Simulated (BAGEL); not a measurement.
**A workflow on Ge2SiH8 (SMILES [GeH3][SiH2][GeH3])**

Wanted: a series of 15 runs (PBE0/def2-SV(P), RI-MP2/def2-SV(P)) of Ge2H8Si. 

Program for the calculation: BAGEL 1.2.2.

### Step 1. The structure to begin with

Ge2SiH8 has 11 atoms, charge 0, and is taken as a singlet. SMILES: `[GeH3][SiH2][GeH3]`. One bond was lengthened or shortened from a relaxed shape.

Bond lengths: Ge1–Si2 2.379 Å, Si2–Ge3 2.379 Å, Ge1–H4 1.307 Å, Ge1–H5 1.538 Å, Ge1–H6 1.538 Å, Si2–H7 1.489 Å, Si2–H8 1.489 Å, Ge3–H9 1.538 Å, Ge3–H10 1.538 Å, Ge3–H11 1.538 Å. Some angles: Ge1–Si2–Ge3 110.5°, Ge1–Si2–H7 109.5°, Ge1–Si2–H8 109.5°, Ge3–Si2–H7 109.5°, Ge3–Si2–H8 109.5°, Si2–Ge1–H4 111.3°, Si2–Ge1–H5 110.1°, Si2–Ge1–H6 110.1°, Si2–Ge3–H9 110.1°, Si2–Ge3–H10 110.1°.

### Step 2. The energy at PBE0/def2-SV(P) (density fitting with svp-jkfit) (run 1)

File dft.json:

```json
{ "bagel": [

{
  "title": "molecule",
  "basis": "def2-sv_p_.json",
  "df_basis": "svp-jkfit",
  "geometry": [
    { "atom": "Ge", "xyz": [    -2.86114362,     2.49709544,    -1.44386036 ] },
    { "atom": "Si", "xyz": [    -1.17078360,    -1.62099573,    -0.82025074 ] },
    { "atom": "Ge", "xyz": [     2.70598954,    -1.40518901,     1.44458602 ] },
    { "atom": "H", "xyz": [    -4.99530204,     2.41469204,    -2.68586774 ] },
    { "atom": "H", "xyz": [    -0.98351174,     4.13038573,    -2.94543674 ] },
    { "atom": "H", "xyz": [    -3.33640974,     3.78021948,     1.12049799 ] },
    { "atom": "H", "xyz": [    -0.73539070,    -2.84648312,    -3.31525614 ] },
    { "atom": "H", "xyz": [    -3.01402246,    -3.18625588,     0.61801981 ] },
    { "atom": "H", "xyz": [     2.28023425,    -0.16042641,     4.03634540 ] },
    { "atom": "H", "xyz": [     4.63502197,     0.19446416,    -0.02788858 ] },
    { "atom": "H", "xyz": [     3.83340015,    -4.05042764,     1.86675083 ] }
  ]
},

{
  "title": "ks",
  "xc_func": "pbe0",
  "charge": 0
},

{
  "title": "print",
  "file": "orbitals.molden",
  "orbitals": true
}

]}
```

The basis set def2-SV(P) is read from a file made from the Basis Set Exchange's data (not shown).

The run is started by

```
$ BAGEL_NUM_THREADS=1 BAGEL dft.json > dft.out
```

The log of the run:

```text
* using 1 threads per process

  ===============================================================
  ===============================================================

  *** Geometry ***

  { "atom" : "Ge", "xyz" : [     -2.861144,      2.497095,     -1.443860 ] },
  { "atom" : "Si", "xyz" : [     -1.170784,     -1.620996,     -0.820251 ] },
  { "atom" : "Ge", "xyz" : [      2.705990,     -1.405189,      1.444586 ] },
  { "atom" : "H", "xyz" : [     -4.995302,      2.414692,     -2.685868 ] },
  { "atom" : "H", "xyz" : [     -0.983512,      4.130386,     -2.945437 ] },
  { "atom" : "H", "xyz" : [     -3.336410,      3.780219,      1.120498 ] },
  { "atom" : "H", "xyz" : [     -0.735391,     -2.846483,     -3.315256 ] },
  { "atom" : "H", "xyz" : [     -3.014022,     -3.186256,      0.618020 ] },
  { "atom" : "H", "xyz" : [      2.280234,     -0.160426,      4.036345 ] },
  { "atom" : "H", "xyz" : [      4.635022,      0.194464,     -0.027889 ] },
  { "atom" : "H", "xyz" : [      3.833400,     -4.050428,      1.866751 ] },

  Number of auxiliary basis functions:      804

  Since a DF basis is specified, we compute 2- and 3-index integrals:
    o Being stored without compression. Storage requirement is 0.062 GB

  Number of basis functions:       98
  Number of electrons      :       86

    * METHOD: MOLECULE                             0.83

  *** Kohn-Sham DFT ***

    * Removing 19256 points whose weight is below 1.00e-10
    * Grid points: 144710

  === Nuclear Repulsion ===
   477.6135714977

       - DIIS with orbital gradients will be used.

  === KS iteration (pbe0 / def2-sv_p_.json) ===
      0      -4365.99906563          0.09958194           1.16
      1      -4038.54669246          0.27359011           1.14
      2      -4266.70601639          0.09850274           1.14
      3      -4230.36343509          0.18278481           1.13
      4      -4357.05697571          0.35724935           1.13
      5      -4337.23412764          0.18519977           1.15
      6      -4333.15361843          0.16306927           1.16
      7      -4357.24163261          0.25206006           1.16
      8      -4292.64899624          0.14719069           1.15
      9      -4421.38663457          0.13455450           1.16
     10      -4440.84322286          0.06933533           1.17
     11      -4446.70166188          0.02051496           1.21
     12      -4446.61772067          0.02879668           1.20
     13      -4446.98455111          0.00330117           1.18
     14      -4446.99166273          0.00113161           1.19
     15      -4446.99255892          0.00030490           1.19
     16      -4446.99265666          0.00005903           1.19
     17      -4446.99265949          0.00001042           1.17
     18      -4446.99265959          0.00000403           1.19
     19      -4446.99265960          0.00000082           1.16
     20      -4446.99265960          0.00000014           1.17
     21      -4446.99265960          0.00000004           1.17
     22      -4446.99265960          0.00000003           1.16
     23      -4446.99265960          0.00000001           1.18
    * SCF iteration converged.

    * Permanent dipole moment:
           (    0.133675,     0.008030,     0.078065) a.u.

    * METHOD: KS                                  28.86

    * METHOD: PRINT                                0.02

  ===============================================================
```

Wall time 30 s (1 thread of Arm Neoverse V1, shared host); peak memory 0.77 GiB.

### Step 3. Bond 4-1 at 1.538 A: the energy at RI-MP2/def2-SV(P) (density fitting with svp-jkfit) (run 2)

File calc.json:

```json
{ "bagel": [

{
  "title": "molecule",
  "basis": "def2-sv_p_.json",
  "df_basis": "svp-jkfit",
  "angstrom": false,
  "geometry": [
    { "atom": "Ge", "xyz": [ -2.48455711,  2.51163688, -1.22469938 ] },
    { "atom": "Si", "xyz": [ -0.79419709, -1.60645429, -0.60108975 ] },
    { "atom": "Ge", "xyz": [  3.08257606, -1.39064757,  1.66374701 ] },
    { "atom": "H", "xyz": [ -4.99530204,  2.41469204, -2.68586774 ] },
    { "atom": "H", "xyz": [ -0.60692523,  4.14492717, -2.72627575 ] },
    { "atom": "H", "xyz": [ -2.95982323,  3.79476092,  1.33965898 ] },
    { "atom": "H", "xyz": [ -0.35880419, -2.83194168, -3.09609516 ] },
    { "atom": "H", "xyz": [ -2.63743595, -3.17171444,  0.83718080 ] },
    { "atom": "H", "xyz": [  2.65682076, -0.14588497,  4.25550639 ] },
    { "atom": "H", "xyz": [  5.01160848,  0.20900560,  0.19127241 ] },
    { "atom": "H", "xyz": [  4.20998666, -4.03588619,  2.08591182 ] }
  ]
},
{
  "title": "hf"
},
{
  "title": "mp2",
  "ncore": 23
}

]}
```

The basis set def2-SV(P) is read from a file made from the Basis Set Exchange's data (not shown).

The run is started by

```
$ BAGEL_NUM_THREADS=1 BAGEL calc.json > calc.out
```

The log of the run:

```text
* using 1 threads per process

  ===============================================================
  ===============================================================

  *** Geometry ***

  { "atom" : "Ge", "xyz" : [     -2.484557,      2.511637,     -1.224699 ] },
  { "atom" : "Si", "xyz" : [     -0.794197,     -1.606454,     -0.601090 ] },
  { "atom" : "Ge", "xyz" : [      3.082576,     -1.390648,      1.663747 ] },
  { "atom" : "H", "xyz" : [     -4.995302,      2.414692,     -2.685868 ] },
  { "atom" : "H", "xyz" : [     -0.606925,      4.144927,     -2.726276 ] },
  { "atom" : "H", "xyz" : [     -2.959823,      3.794761,      1.339659 ] },
  { "atom" : "H", "xyz" : [     -0.358804,     -2.831942,     -3.096095 ] },
  { "atom" : "H", "xyz" : [     -2.637436,     -3.171714,      0.837181 ] },
  { "atom" : "H", "xyz" : [      2.656821,     -0.145885,      4.255506 ] },
  { "atom" : "H", "xyz" : [      5.011608,      0.209006,      0.191272 ] },
  { "atom" : "H", "xyz" : [      4.209987,     -4.035886,      2.085912 ] },

  Number of auxiliary basis functions:      804

  Since a DF basis is specified, we compute 2- and 3-index integrals:
    o Being stored without compression. Storage requirement is 0.062 GB

  Number of basis functions:       98
  Number of electrons      :       86

    * METHOD: MOLECULE                             0.81

  *** RHF ***

  === Nuclear Repulsion ===
   475.3638471845

      * DIIS with orbital gradients will be used.

  === RHF iteration (def2-sv_p_.json) ===
      0      -4443.61762940          0.00616539           0.41
      1      -4443.67176959          0.00192540           0.40
      2      -4443.67660023          0.00053493           0.40
      3      -4443.67687089          0.00011159           0.40
      4      -4443.67688296          0.00003949           0.40
      5      -4443.67688474          0.00000489           0.40
      6      -4443.67688479          0.00000117           0.39
      7      -4443.67688479          0.00000018           0.40
      8      -4443.67688479          0.00000005           0.40
      9      -4443.67688479          0.00000001           0.39
     10      -4443.67688479          0.00000000           0.39
    * SCF iteration converged.

    * Permanent dipole moment:
           (    0.029343,     0.058446,     0.022093) a.u.

    * METHOD: HF                                   5.01

  *** RHF ***

  === Nuclear Repulsion ===
   475.3638471845

      * DIIS with orbital gradients will be used.

  === RHF iteration (def2-sv_p_.json) ===
      0      -4443.67688479          0.00000000           0.39
    * SCF iteration converged.

    * Permanent dipole moment:
           (    0.029343,     0.058446,     0.022093) a.u.

  === DF-MP2 calculation ===

    * freezing 23 orbitals
    * 3-index integral transformation done
    * assembly done

      MP2 correlation energy:   -0.5148812008      0.16

      MP2 total energy:       -4444.1917659937

    * METHOD: MP2                                  0.98

  ===============================================================
```

Wall time 7.2 s (1 thread of Arm Neoverse V1, shared host); peak memory 0.26 GiB.

Runs 3 to 14 aren't shown in full; the table further down has their settings and results.

### Step 4. Bond 4-1 at 4.307 A: a single-point energy at PBE0/def2-SV(P) (density fitting with svp-jkfit) (run 15)

File input.json:

```json
{ "bagel": [

{
  "title": "molecule",
  "basis": "def2-sv_p_.json",
  "df_basis": "svp-jkfit",
  "angstrom": "false",
  "geometry": [
    { "atom": "Ge", "xyz": [  2.03465300,  2.68613230,  1.40532696 ] },
    { "atom": "Si", "xyz": [  3.72501302, -1.43195887,  2.02893658 ] },
    { "atom": "Ge", "xyz": [  7.60178616, -1.21615214,  4.29377334 ] },
    { "atom": "H", "xyz": [ -4.99530204,  2.41469204, -2.68586774 ] },
    { "atom": "H", "xyz": [  3.91228488,  4.31942259, -0.09624942 ] },
    { "atom": "H", "xyz": [  1.55938688,  3.96925634,  3.96968531 ] },
    { "atom": "H", "xyz": [  4.16040592, -2.65744626, -0.46606882 ] },
    { "atom": "H", "xyz": [  1.88177416, -2.99721902,  3.46720713 ] },
    { "atom": "H", "xyz": [  7.17603087,  0.02861045,  6.88553272 ] },
    { "atom": "H", "xyz": [  9.53081859,  0.38350102,  2.82129874 ] },
    { "atom": "H", "xyz": [  8.72919677, -3.86139077,  4.71593816 ] }
  ]
},
{ "title": "ks", "xc_func": "pbe0" },
{ "title": "print", "file": "orbitals.molden", "orbitals": "true" }

]}
```

The basis set def2-SV(P) is read from a file made from the Basis Set Exchange's data (not shown).

The run is started by

```
$ BAGEL_NUM_THREADS=1 BAGEL input.json > input.out
```

The log of the run:

```text
* using 1 threads per process

  ===============================================================
  ===============================================================

  *** Geometry ***

  { "atom" : "Ge", "xyz" : [      2.034653,      2.686132,      1.405327 ] },
  { "atom" : "Si", "xyz" : [      3.725013,     -1.431959,      2.028937 ] },
  { "atom" : "Ge", "xyz" : [      7.601786,     -1.216152,      4.293773 ] },
  { "atom" : "H", "xyz" : [     -4.995302,      2.414692,     -2.685868 ] },
  { "atom" : "H", "xyz" : [      3.912285,      4.319423,     -0.096249 ] },
  { "atom" : "H", "xyz" : [      1.559387,      3.969256,      3.969685 ] },
  { "atom" : "H", "xyz" : [      4.160406,     -2.657446,     -0.466069 ] },
  { "atom" : "H", "xyz" : [      1.881774,     -2.997219,      3.467207 ] },
  { "atom" : "H", "xyz" : [      7.176031,      0.028610,      6.885533 ] },
  { "atom" : "H", "xyz" : [      9.530819,      0.383501,      2.821299 ] },
  { "atom" : "H", "xyz" : [      8.729197,     -3.861391,      4.715938 ] },

  Number of auxiliary basis functions:      804

  Since a DF basis is specified, we compute 2- and 3-index integrals:
    o Being stored without compression. Storage requirement is 0.062 GB

  Number of basis functions:       98
  Number of electrons      :       86

    * METHOD: MOLECULE                             0.86

  *** Kohn-Sham DFT ***

    * Removing 17901 points whose weight is below 1.00e-10
    * Grid points: 146065

  === Nuclear Repulsion ===
   465.8759536313

       - DIIS with orbital gradients will be used.

  === KS iteration (pbe0 / def2-sv_p_.json) ===
      0      -4365.32504234          0.09929894           1.20
      1      -4036.03836801          0.25506145           1.17
      2      -4265.37944187          0.09553864           1.18
      3      -4232.90009051          0.17915210           1.19
      4      -4335.09622726          0.32113724           1.21
      5      -4339.42050821          0.19065596           1.20
      6      -4336.58892215          0.12477121           1.19
      7      -4347.01418903          0.12822871           1.18
      8      -4355.22944974          0.15674619           1.21
      9      -4428.66578324          0.10722315           1.20
     10      -4430.42857591          0.09117736           1.19
     11      -4431.11286300          0.09037473           1.22
     12      -4312.71931941          0.16692374           1.17
     13      -4337.03201789          0.14882115           1.20
     14      -4442.49516145          0.07416795           1.22
     15      -4446.43735151          0.01794597           1.20
     16      -4446.39861440          0.01058599           1.19
     17      -4446.51265953          0.01078089           1.21
     18      -4446.78892173          0.00451147           1.19
     19      -4446.74704124          0.00534490           1.18
     20      -4446.82524714          0.00130228           1.16
     21      -4446.82691591          0.00082795           1.17
     22      -4446.82632802          0.00101095           1.18
     23      -4446.82120140          0.00202586           1.20
     24      -4446.82774143          0.00041974           1.18
     25      -4446.82802420          0.00001949           1.19
     26      -4446.82802472          0.00000981           1.19
     27      -4446.82802486          0.00000100           1.20
     28      -4446.82802486          0.00000037           1.21
     29      -4446.82802486          0.00000013           1.20
     30      -4446.82802486          0.00000006           1.20
     31      -4446.82802486          0.00000002           1.19
     32      -4446.82802486          0.00000002           1.20
     33      -4446.82802486          0.00000001           1.21
    * SCF iteration converged.

    * Permanent dipole moment:
           (   -1.270148,     0.216806,    -0.716396) a.u.

    * METHOD: KS                                  41.51

    * METHOD: PRINT                                0.02

  ===============================================================
```

It took 43 s on 1 thread of Arm Neoverse V1, shared host; peak memory 0.77 GiB.

### Step 5. All runs side by side

```
run                                               level  frozen core orbitals              partner   energy (Eh)  dipole moment (D)  HOMO energy (eV)  LUMO energy (eV)  wall time
  1    PBE0/def2-SV(P) (density fitting with svp-jkfit)                     –  bond 4-1 at 1.307 A  -4446.992660               0.39             -7.98              0.29       30 s
  2  RI-MP2/def2-SV(P) (density fitting with svp-jkfit)                    23  bond 4-1 at 1.538 A  -4444.191766                  –                 –                 –      7.2 s
  3    PBE0/def2-SV(P) (density fitting with svp-jkfit)                     –  bond 4-1 at 1.538 A  -4447.018265               0.09             -7.99              0.05       27 s
  4  RI-MP2/def2-SV(P) (density fitting with svp-jkfit)                    23  bond 4-1 at 1.769 A  -4444.180023                  –                 –                 –      7.2 s
  5    PBE0/def2-SV(P) (density fitting with svp-jkfit)                     –  bond 4-1 at 1.769 A  -4447.006908               0.40             -7.98             -0.42       30 s
  6  RI-MP2/def2-SV(P) (density fitting with svp-jkfit)                    23  bond 4-1 at 2.076 A  -4444.146247                  –                 –                 –      7.5 s
  7    PBE0/def2-SV(P) (density fitting with svp-jkfit)                     –  bond 4-1 at 2.076 A  -4446.974255               1.01             -7.82             -1.33       29 s
  8  RI-MP2/def2-SV(P) (density fitting with svp-jkfit)                    23  bond 4-1 at 2.461 A  -4444.102374                  –                 –                 –      7.5 s
  9    PBE0/def2-SV(P) (density fitting with svp-jkfit)                     –  bond 4-1 at 2.461 A  -4446.931690               1.76             -7.31             -2.41       29 s
 10  RI-MP2/def2-SV(P) (density fitting with svp-jkfit)                    23  bond 4-1 at 2.922 A  -4444.060600                  –                 –                 –      8.4 s
 11    PBE0/def2-SV(P) (density fitting with svp-jkfit)                     –  bond 4-1 at 2.922 A  -4446.890437               2.50             -6.71             -3.33       29 s
 12  RI-MP2/def2-SV(P) (density fitting with svp-jkfit)                    23  bond 4-1 at 3.538 A  -4444.026363                  –                 –                 –      8.4 s
 13    PBE0/def2-SV(P) (density fitting with svp-jkfit)                     –  bond 4-1 at 3.538 A  -4446.853546               3.22             -6.18             -4.06       32 s
 14  RI-MP2/def2-SV(P) (density fitting with svp-jkfit)                    23  bond 4-1 at 4.307 A  -4444.012980                  –                 –                 –      9.3 s
 15    PBE0/def2-SV(P) (density fitting with svp-jkfit)                     –  bond 4-1 at 4.307 A  -4446.828025               3.75             -5.82             -4.52       43 s
```

### Step 6. Outcome

```
                                  quantity           value
 bond 4-1 at 4.307 A, run 15: total energy  -4446.82802 Eh
bond 4-1 at 4.307 A, run 15: dipole moment          3.75 D
  bond 4-1 at 4.307 A, run 15: HOMO energy        -5.82 eV
  bond 4-1 at 4.307 A, run 15: LUMO energy        -4.52 eV
bond 4-1 at 4.307 A, run 15: HOMO–LUMO gap         1.30 eV
```

**Reading.** In runs 10, 11, 12, 13, 14, 15 a closed-shell determinant meets a far-stretched bond, which it describes badly. All runs together took 5.1 min, the longest 43 s.
